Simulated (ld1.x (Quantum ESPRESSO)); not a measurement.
# Europium: generating and testing an ultrasoft potential

Do these settings give a usable potential? It is generated, then checked for transferability, scattering, ghosts and hardness.

The numbers are computed with ld1.x (Quantum ESPRESSO) 7.5 (PBE, scalar-relativistic, spin-unpolarised reference atom).

## Step 1: Settings

The settings as typed:

| Quantity | Value |
| --- | --- |
| element | europium (Eu, Z = 63) |
| type | ultrasoft |
| frozen core | [Kr] 4d10 |
| valence charge | 17 |
| reference configuration | 4f7 5s2 5p6 5d1 6s1 6p0 |
| partial waves | 5s (bound): rcut 1.80, rcutus 3.08 bohr; 6s (bound): rcut 1.80, rcutus 3.08 bohr; 5p (bound): rcut 2.15, rcutus 2.55 bohr; 6p (bound, empty): rcut 2.15, rcutus 2.55 bohr; 5d (bound): rcut 3.00, rcutus 3.45 bohr; 5d channel at 1.25 Ry: rcut 3.00, rcutus 3.45 bohr; 4f (bound): rcut 1.10, rcutus 1.45 bohr; 4f channel at 3.45 Ry: rcut 1.10, rcutus 1.45 bohr |
| local potential | all-electron potential smoothed inside 3.35 bohr (lloc = -2) |
| core correction | not asked for |
| augmentation charge | PSQ, inside the norm-conserving radii |

An earlier all-electron run gives the scale for the radii.

All-electron outer shells of the reference configuration (PBE, scalar-relativistic, ld1.x):

```tsv
shell	level (eV)	outermost node (bohr)	outermost maximum (bohr)
4p	-257.42	0.30	0.55
4d	-133.91	0.27	0.57
5s	-43.63	0.67	1.23
5p	-22.81	0.72	1.41
6s	-3.30	1.67	3.69
4f	-1.77	–	0.60
6p	-1.08	2.04	5.18
5d	-1.07	0.82	2.24
```

## Step 2: Generation

Eu.in reads:

```
 &input
   title='Eu', zed=63., rel=1, dft='PBE', iswitch=3,
   config='[Xe] 4f7 5d1 6s1 6p0',
   nld=4, rlderiv=3.75, eminld=-5.0, emaxld=5.0, deld=0.02
 /
 &inputp
   pseudotype=3, tm=.true., lloc=-2, rcloc=3.35,
   nlcc=.false.,
   which_augfun='PSQ', rmatch_augfun_nc=.true.,
   file_pseudopw='Eu.UPF', file_wfcaegen='ae.wfc', file_wfcncgen='nc.wfc', file_beta='beta', file_chi='chi', file_wfcusgen='us.wfc'
 /
8
5S  1  0   2.00   0.00  1.80  3.08  0.0
6S  2  0   1.00   0.00  1.80  3.08  0.0
5P  2  1   6.00   0.00  2.15  2.55  0.0
6P  3  1   0.00   0.00  2.15  2.55  0.0
5D  3  2   1.00   0.00  3.00  3.45  0.0
5D  3  2   0.00   1.25  3.00  3.45  0.0
4F  4  3   7.00   0.00  1.10  1.45  0.0
4F  4  3   0.00   3.45  1.10  1.45  0.0
 &test
   configts(1)='4f7 5s2 5p6 5d1 6s1 6p0'
 /
```

The run is started by

```bash
ld1.x < Eu.in > Eu.out
```

Output in Eu.out (without the banner and most projector matrices):

```text
     Program LD1 v.7.5
     --------------------------- All-electron run ----------------------------

     Eu
     scalar relativistic calculation

     atomic number is 63.00
     dft =PBE   lsd =0 sic =0 latt =0  beta=0.20 tr2=1.0E-14
     Exchange-correlation= PBE
                           (   1   4   3   4   0   0   0)
     mesh =1261 r(mesh) = 100.16965 a.u. xmin = -7.00 dx = 0.01250
     1 Ry =  13.60569312 eV, c = 137.03599908

     n l     nl                  e(Ry)          e(Ha)          e(eV)
     1 0     1S 1( 2.00)     -3555.1732     -1777.5866    -48370.5954
     2 0     2S 1( 2.00)      -583.7446      -291.8723     -7942.2498
     2 1     2P 1( 6.00)      -520.0523      -260.0261     -7075.6719
     3 0     3S 1( 2.00)      -128.4060       -64.2030     -1747.0532
     3 1     3P 1( 6.00)      -108.5879       -54.2939     -1477.4134
     4 0     4S 1( 2.00)       -25.4383       -12.7191      -346.1055
     4 1     4P 1( 6.00)       -18.9199        -9.4600      -257.4184
     3 2     3D 1(10.00)       -82.1074       -41.0537     -1117.1283
     5 0     5S 1( 2.00)        -3.2068        -1.6034       -43.6304
     5 1     5P 1( 6.00)        -1.6767        -0.8384       -22.8129
     4 2     4D 1(10.00)        -9.8419        -4.9210      -133.9061
     4 3     4F 1( 7.00)        -0.1304        -0.0652        -1.7741
     5 2     5D 1( 1.00)        -0.0783        -0.0391        -1.0652
     6 0     6S 1( 1.00)        -0.2427        -0.1213        -3.3015
     6 1     6P 1( 0.00)        -0.0791        -0.0396        -1.0765

     final scf error:  6.0E-15 reached in  38 iterations

     Etot =  -21687.975562 Ry,  -10843.987781 Ha, -295079.939950 eV

     Ekin =   23236.924441 Ry,   11618.462220 Ha,  316154.463065 eV
     Encl =  -52869.284627 Ry,  -26434.642314 Ha, -719323.262273 eV
     Eh   =    8428.462523 Ry,    4214.231261 Ha,  114675.074582 eV
     Exc  =    -484.077898 Ry,    -242.038949 Ha,   -6586.215324 eV

     normalization and overlap integrals

     s(1S/1S) =  1.000000  <r> =   0.0223  <r2> =    0.0007  r(max) =   0.0142
     s(2S/2S) =  1.000000  <r> =   0.0951  <r2> =    0.0107  r(max) =   0.0806
     s(2P/2P) =  1.000000  <r> =   0.0839  <r2> =    0.0086  r(max) =   0.0652
     s(3S/3S) =  1.000000  <r> =   0.2495  <r2> =    0.0711  r(max) =   0.2275
     s(3P/3P) =  1.000000  <r> =   0.2480  <r2> =    0.0713  r(max) =   0.2247
     s(4S/4S) =  1.000000  <r> =   0.5660  <r2> =    0.3615  r(max) =   0.5256
     s(4P/4P) =  1.000000  <r> =   0.5993  <r2> =    0.4085  r(max) =   0.5526
     s(3D/3D) =  1.000000  <r> =   0.2259  <r2> =    0.0600  r(max) =   0.1839
     s(5S/5S) =  1.000000  <r> =   1.3829  <r2> =    2.1545  r(max) =   1.2298
     s(5P/5P) =  1.000000  <r> =   1.6375  <r2> =    3.0580  r(max) =   1.4111
     s(4D/4D) =  1.000000  <r> =   0.6539  <r2> =    0.4964  r(max) =   0.5737
     s(4F/4F) =  1.000001  <r> =   0.9879  <r2> =    1.4029  r(max) =   0.5956
     s(5D/5D) =  1.000000  <r> =   3.7759  <r2> =   18.7144  r(max) =   2.2409
     s(6S/6S) =  1.000000  <r> =   4.4082  <r2> =   22.2219  r(max) =   3.6946
     s(6P/6P) =  1.000000  <r> =   6.4676  <r2> =   48.5457  r(max) =   5.1777

     ------------------------ End of All-electron run ------------------------

     --------------------- Generating US pseudopotential ---------------------

      Generating local potential from pseudized AE potential:
      Matching radius rcloc =   3.3500
      Enforcing V''(0)=0 (lloc=-2)

      Local pseudo, rcloc= 3.343 Estimated cut-off energy=     3.04 Ry
      Wfc-us  5S rcutus= 3.101  Estimated cut-off energy=     6.18 Ry
      Wfc-us  6S rcutus= 3.101  Estimated cut-off energy=    12.53 Ry
      Wfc-us  5P rcutus= 2.539  Estimated cut-off energy=    13.17 Ry
      Wfc-us  6P rcutus= 2.539  Estimated cut-off energy=    24.12 Ry
      Wfc-us  5D rcutus= 3.428  Estimated cut-off energy=     9.65 Ry
      Wfc-us  5D rcutus= 3.428  Estimated cut-off energy=    18.48 Ry
      Wfc-us  4F rcutus= 1.465  Estimated cut-off energy=    73.87 Ry
      Wfc-us  4F rcutus= 1.465  Estimated cut-off energy=    64.24 Ry

     Q pseudized with Bessel functions
     Expected ecutrho=     454.2915 due to l1=  3   l2=  3

     ------------------- End of pseudopotential generation -------------------

     [... the all-electron block is printed once more ...]


     Computing logarithmic derivative in   3.76457
     Computing logarithmic derivative in   3.76457
     Computing the partial wave expansion
     R is outside the sphere for l=    0 j= 0.00
     R is outside the sphere for l=    0 j= 0.00
     R is outside the sphere for l=    1 j= 0.00
     R is outside the sphere for l=    1 j= 0.00
     R is outside the sphere for l=    2 j= 0.00
     R is outside the sphere for l=    2 j= 0.00
     R is outside the sphere for l=    3 j= 0.00
     R is outside the sphere for l=    3 j= 0.00

     ---------------------- Testing the pseudopotential ----------------------

     Eu
     scalar relativistic calculation

     atomic number is 63.00   valence charge is 17.00
     dft =PBE   lsd =0 sic =0 latt =0  beta=0.20 tr2=1.0E-14
     mesh =1261 r(mesh) = 100.16965 xmin = -7.00 dx = 0.01250

     n l     nl             e AE (Ry)        e PS (Ry)    De AE-PS (Ry)
     4 3     4F   1( 7.00)       -0.13039       -0.13039       -0.00001
     1 0     5S   1( 2.00)       -3.20678       -3.20678       -0.00000
     2 1     5P   1( 6.00)       -1.67672       -1.67672        0.00000
     3 2     5D   1( 1.00)       -0.07829       -0.07829       -0.00000
     2 0     6S   1( 1.00)       -0.24265       -0.24265       -0.00000
     3 1     6P   1( 0.00)       -0.07912       -0.07912        0.00000

     eps = 4.7E-15  iter = 11

     Etot =  -21687.975562 Ry,  -10843.987781 Ha, -295079.939950 eV
     Etotps =  -177.397243 Ry,     -88.698622 Ha,   -2413.612452 eV

     Ekin =      50.813008 Ry,      25.406504 Ha,     691.346195 eV
     Encl =    -329.868434 Ry,    -164.934217 Ha,   -4488.088688 eV
     Ehrt =     165.587745 Ry,      82.793873 Ha,    2252.936045 eV
     Ecxc =     -19.508123 Ry,      -9.754062 Ha,    -265.421537 eV
     Epseu=     -44.421439 Ry,     -22.210719 Ha,    -604.384467 eV

     ---------------------- End of pseudopotential test ----------------------
```

It took 1.7 s on 1 thread of Neoverse-V1, shared host. (Generation and the later configuration tests together.)

All-electron and pseudo partial waves u(r) = r·R(r), from the program's wave files:

```csv
r (bohr),4f AE,4f PS,5d AE,5d PS
0.173,0.2566,0.0032,0.1192,0.0007
0.345,0.7738,0.0436,-0.1158,0.0057
0.518,1.0072,0.1726,-0.2020,0.0185
0.690,1.0026,0.3810,-0.1095,0.0416
0.862,0.9028,0.5833,0.0399,0.0760
1.035,0.7814,0.6826,0.1832,0.1214
1.208,0.6667,0.6556,0.2987,0.1754
1.380,0.5669,0.5671,0.3838,0.2345
1.553,0.4816,0.4816,0.4429,0.2951
1.725,0.4103,0.4103,0.4810,0.3524
1.898,0.3506,0.3506,0.5034,0.4031
2.070,0.3012,0.3012,0.5143,0.4436
2.242,0.2601,0.2601,0.5171,0.4727
2.415,0.2255,0.2255,0.5141,0.4902
2.588,0.1966,0.1966,0.5073,0.4968
2.760,0.1724,0.1724,0.4979,0.4947
2.932,0.1519,0.1519,0.4869,0.4866
3.105,0.1344,0.1344,0.4748,0.4751
3.278,0.1195,0.1195,0.4621,0.4622
3.450,0.1068,0.1068,0.4493,0.4493
3.623,0.0957,0.0957,0.4362,0.4362
3.795,0.0862,0.0862,0.4232,0.4232
3.968,0.0778,0.0778,0.4101,0.4101
4.140,0.0705,0.0705,0.3972,0.3972
4.312,0.0640,0.0640,0.3843,0.3843
4.485,0.0582,0.0582,0.3713,0.3713
```

## Step 3: Configuration tests

Eu.test.in reads:

```
 &input
   title='Eu', zed=63., rel=1, dft='PBE', iswitch=2,
   config='[Xe] 4f7 5d1 6s1 6p0'
 /
 &test
   file_pseudo='Eu.UPF', nconf=8,
   configts(1)='4f7 5s2 5p6 5d1 6s1 6p0',
   configts(2)='4f7 5s2 5p6 5d0 6s2 6p0',
   configts(3)='4f7 5s2 5p6 5d0 6s1 6p0',
   configts(4)='4f7 5s2 5p6 5d0 6s0 6p0',
   configts(5)='4f7 5s2 5p6 5d0 6s1 6p1',
   configts(6)='4f6 5s2 5p6 5d1 6s2 6p0',
   configts(7)='4f7 5s1 5p6 5d0 6s2 6p0',
   configts(8)='4f6 5s2 5p6 5d0 6s2 6p0'
 /
```

The run is started by

```bash
ld1.x < Eu.test.in > Eu.test.out
```

Eu.test.out, the pseudopotential blocks:

```text
     ---------------------- Testing the pseudopotential ----------------------

     Eu
     scalar relativistic calculation

     atomic number is 63.00   valence charge is 17.00
     dft =PBE   lsd =0 sic =0 latt =0  beta=0.20 tr2=1.0E-14
     mesh =1261 r(mesh) = 100.16965 xmin = -7.00 dx = 0.01250

     n l     nl             e AE (Ry)        e PS (Ry)    De AE-PS (Ry)
     4 3     4F   1( 7.00)       -0.13039       -0.13039       -0.00001
     1 0     5S   1( 2.00)       -3.20678       -3.20678       -0.00000
     2 1     5P   1( 6.00)       -1.67672       -1.67672        0.00000
     3 2     5D   1( 1.00)       -0.07829       -0.07829       -0.00000
     2 0     6S   1( 1.00)       -0.24265       -0.24265       -0.00000
     3 1     6P   1( 0.00)       -0.07912       -0.07912        0.00000

     eps = 4.3E-15  iter = 11

     Etot =  -21687.975562 Ry,  -10843.987781 Ha, -295079.939950 eV
     Etotps =  -177.397243 Ry,     -88.698622 Ha,   -2413.612452 eV

     Ekin =      50.813008 Ry,      25.406504 Ha,     691.346195 eV
     Encl =    -329.868434 Ry,    -164.934217 Ha,   -4488.088688 eV
     Ehrt =     165.587745 Ry,      82.793873 Ha,    2252.936045 eV
     Ecxc =     -19.508123 Ry,      -9.754062 Ha,    -265.421537 eV
     Epseu=     -44.421439 Ry,     -22.210719 Ha,    -604.384467 eV

     ---------------------- End of pseudopotential test ----------------------
```

7 tests gave no usable energy difference (4f7 5s2 5p6 5d0 6s2 6p0; 4f7 5s2 5p6 5d0 6s1 6p0; 4f7 5s2 5p6 5d0 6s0 6p0; 4f7 5s2 5p6 5d0 6s1 6p1; others); the test run stopped with "negative rho".

## Step 4: Scattering by logarithmic derivatives

Taken from the files of the generation run. The phase is arctan(r·u′/u) with u = r·R, unwrapped, with energies in Ry. A pole is an energy at which the radial function vanishes at the test radius. The pseudo phase is shifted by a multiple of π to meet the all-electron one at the reference energy. Levels narrower than the energy grid can be missing from the poles. The last column is the largest difference on the grid between −1 and +1 Ry.

| channel | radius (bohr) | reference (Ry) | poles AE | poles PS | window around the reference with phases within 0.05 rad (Ry) | largest difference near zero (rad) |
| --- | --- | --- | --- | --- | --- | --- |
| s | 3.77 | -0.24 | -3.21, 0.88 | -3.21, 0.87, 4.92 | below 2.3 | 0.002 |
| p | 3.77 | -0.08 | -1.65, 1.71 | -1.65, 1.72 | below 3.4 | 0.001 |
| d | 3.77 | -0.08 | 0.28, 3.28 | 0.28, 3.24 | below 5.0 | 0.000 |
| f | 3.77 | -0.13 | -0.12, 2.18 | -0.12, 2.22 | below 0.7 | 0.137 |

Phases (rad) along the scan:

```csv
E (Ry),f AE,f PS,p AE,p PS
-5.00,1.457,1.457,1.447,1.447
-4.48,1.451,1.451,1.440,1.440
-3.96,1.444,1.444,1.430,1.430
-3.44,1.436,1.436,1.418,1.418
-2.92,1.426,1.427,1.402,1.402
-2.40,1.414,1.414,1.378,1.378
-1.88,1.398,1.398,1.306,1.306
-1.36,1.375,1.376,-1.778,-1.778
-0.84,1.340,1.341,-1.867,-1.867
-0.32,1.265,1.267,-2.046,-2.046
0.20,-1.938,-1.932,-2.942,-2.942
0.72,-2.346,-2.302,-4.358,-4.357
1.24,-4.091,-4.008,-4.618,-4.617
1.76,-4.587,-4.570,-4.721,-4.719
2.28,-4.734,-4.726,-4.795,-4.792
2.80,-4.851,-4.847,-4.885,-4.876
3.32,-5.099,-5.099,-5.088,-5.048
3.84,-6.974,-6.949,-6.402,-5.995
4.36,-7.646,-7.632,-7.534,-7.459
4.88,-7.770,-7.757,-7.711,-7.685
```

## Step 5: Cutoff and ghost test in a Bessel basis

A separate test, outside the generator: the pseudo-atom's Hamiltonian at the reference potential is diagonalised in spherical Bessel functions j_l(qr) that vanish at 20 bohr, with q² up to the cutoff.

All-electron valence levels (Ry): 5s -3.2068, 6s -0.2427, 5p -1.6767, 6p -0.0791, 5d -0.0783, 4f -0.1304. The lowest levels of each channel (Ry) by cutoff; the last column sums, over occupied levels, occupation times the distance from the level at 400 Ry. A positive value at high cutoff is not a bound level.

```csv
cutoff (Ry),s #1,s #2,p #1,p #2,d #1,f #1,Σ f·Δε (mRy)
8,-3.2066,-0.2330,-1.6596,-0.0679,-0.0782,0.0818,1598.8
18,-3.2068,-0.2428,-1.6765,-0.0786,-0.0784,0.0818,1486.8
35,-3.2068,-0.2429,-1.6767,-0.0791,-0.0784,0.0814,1482.9
55,-3.2068,-0.2429,-1.6767,-0.0791,-0.0784,-0.1215,62.8
70,-3.2068,-0.2429,-1.6767,-0.0791,-0.0784,-0.1291,9.0
90,-3.2068,-0.2429,-1.6767,-0.0791,-0.0784,-0.1299,3.9
110,-3.2068,-0.2429,-1.6767,-0.0791,-0.0784,-0.1303,0.9
140,-3.2068,-0.2429,-1.6767,-0.0791,-0.0784,-0.1304,0.4
400,-3.2068,-0.2429,-1.6767,-0.0791,-0.0784,-0.1304,0.0
```

The sum stays within 10 mRy from 70 Ry and within 1 mRy from 110 Ry. The sum leaves out empty levels, which can need more. Ghost test: no level below the all-electron spectrum of its channel (s, p, d, f tested).

## Step 6: What came out

| quantity | value |
| --- | --- |
| cutoffs for 10 and 1 mRy, occupied levels | 70 Ry and 110 Ry |
| bound ghosts | none found |
| configuration tests | no usable energy difference |
| largest phase difference near zero energy, channels read | 0.137 rad |
| lowest eigenvalue of the overlap (Bessel basis) | 0.105 (p) |
| density cutoff estimated by the generator | 454 Ry |

What this shows: The test run broke off, so later configurations gave nothing; no test gave an energy difference. The potential is of middling hardness: the looser tolerance needs 70 Ry. The slowest occupied level is 4f: taken alone it needs 90 Ry to come within 1 mRy, against 12 Ry for 6s. No bound ghost shows below the valence levels. Near zero energy the largest phase difference among the channels read is 0.14 rad, in the f channel. These are tests on the free atom; a crystal test is still owed.
